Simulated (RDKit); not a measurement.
**B4H4S (closo-2-SB4 (no H on S)): extended Hückel**

Aim: the charge distribution of B4H4S (closo-2-SB4 (no H on S)). 

The calculation is run with RDKit 2026.09.1.

**1. The structure to begin with**

The species is B4H4S (9 atoms), meant as a singlet with charge 0. The shape is that of a GFN2-xTB optimisation.

Bond lengths: S1–B3 1.874 Å, B2–B3 1.571 Å, S1–B4 1.872 Å, B2–B4 1.753 Å, B3–B5 1.753 Å, B4–B5 1.572 Å, B2–H6 1.163 Å, B3–H7 1.164 Å, B4–H8 1.164 Å, B5–H9 1.163 Å. Some angles: S1–B3–B2 71.5°, S1–B3–B5 68.0°, B2–B3–B5 65.5°, B3–S1–B4 89.0°, B3–B2–B4 104.2°, S1–B4–B2 68.0°, S1–B4–B5 71.6°, B2–B4–B5 65.5°, B3–B5–B4 104.2°, S1–B3–H7 122.8°.

**2. Energy and one-electron properties at extended Hückel**

mol.xyz

```xyz
9

S      0.170330     0.890170     1.087390
B      0.705950    -0.687720    -0.069610
B      0.848420     0.763630    -0.654850
B     -0.828940    -0.662070     0.777800
B     -0.801470     0.182200    -0.547960
H      1.353070    -1.608690     0.224670
H      1.378160     1.650680    -1.190670
H     -1.308740    -1.284880     1.636060
H     -1.516780     0.756690    -1.262820
```

run.py

```python
import json
import numpy as np
from rdkit import Chem
from rdkit.Chem import AllChem
from rdkit.Chem import rdDetermineBonds
from rdkit.Chem import rdEHTTools

m = Chem.MolFromXYZFile("mol.xyz")
symbols = [a.GetSymbol() for a in m.GetAtoms()]
start = m.GetConformer().GetPositions().copy()

ok, res = rdEHTTools.RunMol(m, keepOverlapAndHamiltonianMatrices=True)
if not ok:
    raise RuntimeError("the extended Hueckel run failed")
eps = np.array(res.GetOrbitalEnergies())
nel = res.numElectrons
homo = (nel + 1) // 2 - 1
print(f"{res.numOrbitals} orbitals, {nel} valence electrons, sum of one-electron energies {res.totalEnergy:.4f} eV")
for i in range(max(0, homo - 8), min(len(eps), homo + 6)):
    print(f"{i + 1:4d} {eps[i]:10.4f} eV", "(HOMO)" if i == homo else "(LUMO)" if i == homo + 1 else "")
q = np.array(res.GetAtomicCharges())
print("Mulliken charges:", " ".join(f"{a}{i + 1}={c:+.3f}" for i, (a, c) in enumerate(zip(symbols, q))))
op = res.GetReducedOverlapPopulationMatrix()
pairs = [(k, i, op[i * (i + 1) // 2 + k]) for i in range(len(symbols)) for k in range(i) if abs(op[i * (i + 1) // 2 + k]) > 0.1]
print("reduced overlap populations above 0.1")
for k, i, p in pairs:
    print(f"  {symbols[k]}{k + 1}-{symbols[i]}{i + 1} {p:7.3f}")
json.dump(dict(symbols=symbols, start=start.tolist(), energy=res.totalEnergy * 23.060548, homo=eps[homo], lumo=eps[homo + 1] if homo + 1 < len(eps) else None, orbital_energies=eps.round(4).tolist(), charges_mulliken=q.tolist(), bond_orders=[[k + 1, i + 1, round(p, 4)] for k, i, p in pairs], nel=nel), open("results.json", "w"))
```

On the command line:

```bash
$ python run.py
```

What it wrote:

```text
24 orbitals, 22 valence electrons, sum of one-electron energies -329.9796 eV
   3   -18.1648 eV
   4   -17.3363 eV
   5   -16.2211 eV
   6   -13.7519 eV
   7   -12.9318 eV
   8   -12.0569 eV
   9   -11.3510 eV
  10   -10.9364 eV
  11   -10.2983 eV (HOMO)
  12    -7.1266 eV (LUMO)
  13    -4.9936 eV
  14    -3.8302 eV
  15    -0.2730 eV
  16     3.0213 eV
Mulliken charges: S1=+0.458 B2=+0.126 B3=+0.031 B4=+0.033 B5=+0.125 H6=-0.182 H7=-0.204 H8=-0.204 H9=-0.182
reduced overlap populations above 0.1
  S1-B2   0.254
  S1-B3   0.635
  B2-B3   0.877
  S1-B4   0.637
  B2-B4   0.482
  B3-B4  -0.208
  S1-B5   0.253
  B2-B5   0.295
  B3-B5   0.484
  B4-B5   0.876
  B2-H6   0.780
  B3-H7   0.800
  B4-H8   0.800
  B5-H9   0.780
```

Run time: 0.2 s. Hardware: 1 thread of Arm Neoverse V1, shared host.

Atomic charges (e):

| atom | Mulliken |
| --- | --- |
| S1 | +0.458 |
| B2 | +0.126 |
| B3 | +0.031 |
| B4 | +0.033 |
| B5 | +0.125 |
| H6 | -0.182 |
| H7 | -0.204 |
| H8 | -0.204 |
| H9 | -0.182 |

**3. Summary of results**

Level: extended Hückel.

| quantity | value |
| --- | --- |
| sum of orbital energies | -12.12652 Eh |
| HOMO energy | -10.30 eV |
| LUMO energy | -7.13 eV |
| HOMO–LUMO gap | 3.17 eV |

Mulliken charges run from -0.20 on H8 to +0.46 on S1.
